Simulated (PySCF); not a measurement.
# C3H8GaO−: runs on many settings, part 2 of 2

PySCF 2.14.0. Atoms count from 0.

## Step 5: Excited states and response: PW91/def2-SVPD

Job settings and geometry (Å):

```
{"job": {"kind": "uv", "xc": "PW91", "basis": "def2-SVPD", "nstates": 3, "ntriplets": 0, "tda": false, "scf": {"aux": "cc-pvdz-ri", "max_cycle": 95}}, "charge": -1, "multiplicity": 1}
C      2.471894     0.847563    -0.081546
C      1.675465    -0.053563     0.482863
Ga     0.208930    -1.070500    -0.501188
O     -1.366327    -0.396017    -0.079766
C     -2.487683     0.322184     0.273822
H      3.217805     1.433487     0.459275
H      2.427503     1.040117    -1.147243
H      1.805070    -0.172739     1.568489
H      0.373401    -0.957865    -2.062039
H      0.120765    -2.579482    -0.060842
H     -2.235036     1.198816     0.890800
H     -3.026805     0.688763    -0.614038
H     -3.189372    -0.300277     0.853687
```

Level: TDDFT PW91/def2-SVPD, vertical, gas phase, core orbitals frozen in the response.

What it wrote:

```text
final grid: 101104 points
cycle   1  E = -2122.2124767211  dE = -1.712e-01  |g| = 1.156e+00  |ddm| = 5.326e+00
cycle   2  E = -2116.7904695488  dE =  5.422e+00  |g| = 3.413e+00  |ddm| = 3.698e+02
cycle   3  E = -2122.2037657110  dE = -5.413e+00  |g| = 1.097e+00  |ddm| = 3.687e+02
cycle   4  E = -2122.4541305614  dE = -2.504e-01  |g| = 3.100e-01  |ddm| = 1.821e+00
cycle   5  E = -2122.4750913326  dE = -2.096e-02  |g| = 1.514e-01  |ddm| = 7.362e-01
cycle   6  E = -2122.4787198799  dE = -3.629e-03  |g| = 1.024e-01  |ddm| = 3.275e-01
cycle   7  E = -2122.4814345400  dE = -2.715e-03  |g| = 2.555e-02  |ddm| = 1.745e-01
cycle   8  E = -2122.4815927628  dE = -1.582e-04  |g| = 6.961e-03  |ddm| = 5.861e-02
cycle   9  E = -2122.4816037933  dE = -1.103e-05  |g| = 8.795e-04  |ddm| = 1.680e-02
cycle  10  E = -2122.4816040156  dE = -2.224e-07  |g| = 2.437e-04  |ddm| = 2.668e-03
cycle  11  E = -2122.4816040308  dE = -1.519e-08  |g| = 9.958e-05  |ddm| = 6.571e-04
cycle  12  E = -2122.4816040334  dE = -2.585e-09  |g| = 1.647e-05  |ddm| = 1.664e-04
cycle  13  E = -2122.4816040334  dE = -6.366e-11  |g| = 7.150e-06  |ddm| = 5.097e-05
converged SCF energy = -2122.4816040334

Static polarisability (au): isotropic 93.970, principal 84.483 88.624 108.802

Singlet excitations
state   eV       nm        f      main configurations
  1   3.6594    338.8   0.02288   H->L 1.00
  2   3.8312    323.6   0.00137   H->L+1 0.91, H-1->L 0.09
  3   3.8372    323.1   0.01199   H-1->L 0.91, H->L+1 0.09
```

It took 17 s on 1 thread of Arm Neoverse V2, shared host.

It converged, yet the result is unsound: the fitting basis cc-pvdz-ri is not made for Coulomb and exchange fitting here. Its HOMO lies at -0.42 eV, against -0.42 eV in step 3 (PBE/aug-cc-pVDZ), a different level, so the two don't compare directly.

## Step 6: Shielding tensors: LDA/def2-TZVP

Same as in step 5 but for these lines:

```diff
@@ -1,2 +1,2 @@
-{"job": {"kind": "uv", "xc": "PW91", "basis": "def2-SVPD", "nstates": 3, "ntriplets": 0, "tda": false, "scf": {"aux": "cc-pvdz-ri", "max_cycle": 95}}, "charge": -1, "multiplicity": 1}
+{"job": {"kind": "nmr", "xc": "LDA", "basis": "def2-TZVP", "pop": true}, "charge": -1, "multiplicity": 1}
 C      2.471894     0.847563    -0.081546
```

With the program's defaults for keys left out, this is: GIAO LDA/def2-TZVP NMR shielding, non-relativistic, gas phase.

What it wrote:

```text
coarse grid: 47912 points
cycle   1  E = -2114.2721142611  dE = -1.112e-01  |g| = 1.477e+00  |ddm| = 2.690e+00
cycle   2  E = -2110.6758943492  dE =  3.596e+00  |g| = 3.660e+00  |ddm| = 8.024e+01
cycle   3  E = -2114.3300633424  dE = -3.654e+00  |g| = 1.223e+00  |ddm| = 8.021e+01
cycle   4  E = -2114.5886471555  dE = -2.586e-01  |g| = 1.962e-01  |ddm| = 7.633e-01
cycle   5  E = -2114.5982143162  dE = -9.567e-03  |g| = 6.649e-02  |ddm| = 3.894e-01
cycle   6  E = -2114.5989833380  dE = -7.690e-04  |g| = 3.778e-02  |ddm| = 8.842e-02
cycle   7  E = -2114.5993050710  dE = -3.217e-04  |g| = 1.547e-02  |ddm| = 3.413e-02
cycle   8  E = -2114.5993584126  dE = -5.334e-05  |g| = 6.107e-03  |ddm| = 1.485e-02
cycle   9  E = -2114.5993678374  dE = -9.425e-06  |g| = 9.417e-04  |ddm| = 6.357e-03
final grid: 101104 points
cycle  10  E = -2114.5993830051  dE =  4.927e-07  |g| = 2.018e-03  |ddm| = 4.772e-03
cycle  11  E = -2114.5993792815  dE =  3.724e-06  |g| = 4.824e-03  |ddm| = 7.184e-03
cycle  12  E = -2114.5993837464  dE = -4.465e-06  |g| = 5.338e-04  |ddm| = 4.835e-03
cycle  13  E = -2114.5993838057  dE = -5.939e-08  |g| = 1.039e-04  |ddm| = 3.892e-04
cycle  14  E = -2114.5993838085  dE = -2.802e-09  |g| = 3.538e-05  |ddm| = 1.261e-04
cycle  15  E = -2114.5993838088  dE = -2.537e-10  |g| = 2.447e-06  |ddm| = 3.180e-05
converged SCF energy = -2114.5993838088

GIAO shielding tensors (ppm)
atom      isotropic    diamagn.    paramagn.     s11        s22        s33       span
  0 C       55.333     251.837    -196.504    -55.086     73.016    148.069    203.155
  1 C        2.083     244.711    -242.628   -145.851    -17.580    169.680    315.531
  2 Ga    1421.878    2648.092   -1226.215   1346.345   1409.825   1509.463    163.117
  3 O      347.395     380.177     -32.781    199.372    398.399    444.416    245.044
  4 C      126.349     240.737    -114.388     94.877     97.565    186.605     91.728
  5 H       24.938      29.977      -5.039     22.204     24.041     28.569      6.365
  6 H       25.546      32.328      -6.782     22.985     24.392     29.261      6.276
  7 H       23.564      29.830      -6.266     17.535     25.824     27.334      9.799
  8 H       26.399      30.477      -4.078     20.397     22.376     36.423     16.026
  9 H       26.236      29.746      -3.510     19.956     22.012     36.740     16.783
 10 H       26.625      28.812      -2.187     21.772     24.049     34.054     12.282
 11 H       26.673      28.564      -1.891     22.129     23.791     34.100     11.971
 12 H       26.604      28.363      -1.759     22.025     23.766     34.021     11.996
```

Wall time 28 s (1 thread of Arm Neoverse V2, shared host); peak memory 0.76 GiB.

This run: σ C1 2.1, C0 55.3, C4 126.3, Ga2 1422, H7 23.56, H5 24.94 ppm.

## Step 7: Comparing the runs: NMR shifts

Shifts (ppm) of some atoms, chosen among heavy atoms and hydrogens apart, means over like atoms, with basis size and wall time:

| run | C1 | C0 | C4 | H7 | H6 | H8 | O3 | functions | time |
| --- | --- | --- | --- | --- | --- | --- | --- | --- | --- |
| B97-D/aug-pcSseg-1 | 173.0 | 120.5 | 59.3 | 7.43 | 5.63 | 4.56 | -9.6 | 226 | 33 s |
| LDA/def2-TZVP | 182.6 | 129.4 | 58.4 | 7.89 | 5.91 | 5.14 | -8.2 | 220 | 28 s |

## Step 8: Summary of results

This closing draws on all 2 parts.

| quantity | value |
| --- | --- |
| 13C shifts against TMS (B97-D/aug-pcSseg-1) | 173.0, 120.5, 59.3 ppm |
| 1H shifts against TMS (B97-D/aug-pcSseg-1, means over atoms taken as alike) | 7.43, 6.31, 5.63, 4.63, 4.56 ppm |
| 17O shifts against H2O (B97-D/aug-pcSseg-1) | -9.6 ppm |
| shieldings of Ga (B97-D/aug-pcSseg-1) | Ga2 1466.0 ppm |
| lowest singlet (PBE/aug-cc-pVDZ) | 2.82 eV (440 nm), f = 0.018 |
| lowest triplet | 2.79 eV |
| largest coupling of the table (B97-D/pcseg-1) | 1J(C,H) C0–H6, 148.5 Hz |
| range of the shift of C1 | 173.0 to 182.6 ppm |
| property runs in this session | 5, of which 0 failed and 1 gave unsound results |

In words: Single values in the summary come from the first run of each kind that ended normally (B97-D/aug-pcSseg-1; PBE/aug-cc-pVDZ; B97-D/pcseg-1), which need not be the best level. At B97-D/aug-pcSseg-1: The largest span, 298 ppm, is at C1, where the paramagnetic term is -261 ppm. The first singlet state (HOMO→LUMO 0.99) lies at 2.82 eV and is weak. State 1 absorbs in the visible (440 nm). The lowest triplet lies 0.03 eV below the lowest singlet (triplets in Tamm-Dancoff, singlets in full TDDFT). The lowest singlet lies above −ε(HOMO); no detachment energy was computed, so the anion's states may not be bound. Of the pairs tabulated at B97-D/pcseg-1, C0–H6 couples most strongly (148.5 Hz; Fermi contact 147.5 Hz). Couplings across rotatable bonds belong to this one conformer; where others are populated, the observed values are averages. Among the atoms with a shift in every run: Across the 2 runs the shift of C1 moves most, between 173.0 (B97-D/aug-pcSseg-1) and 182.6 ppm (LDA/def2-TZVP). Spin-orbit coupling is left out, which matters for shieldings and couplings at and beside the heavy atoms. Couplings from bases without tight functions are rough.
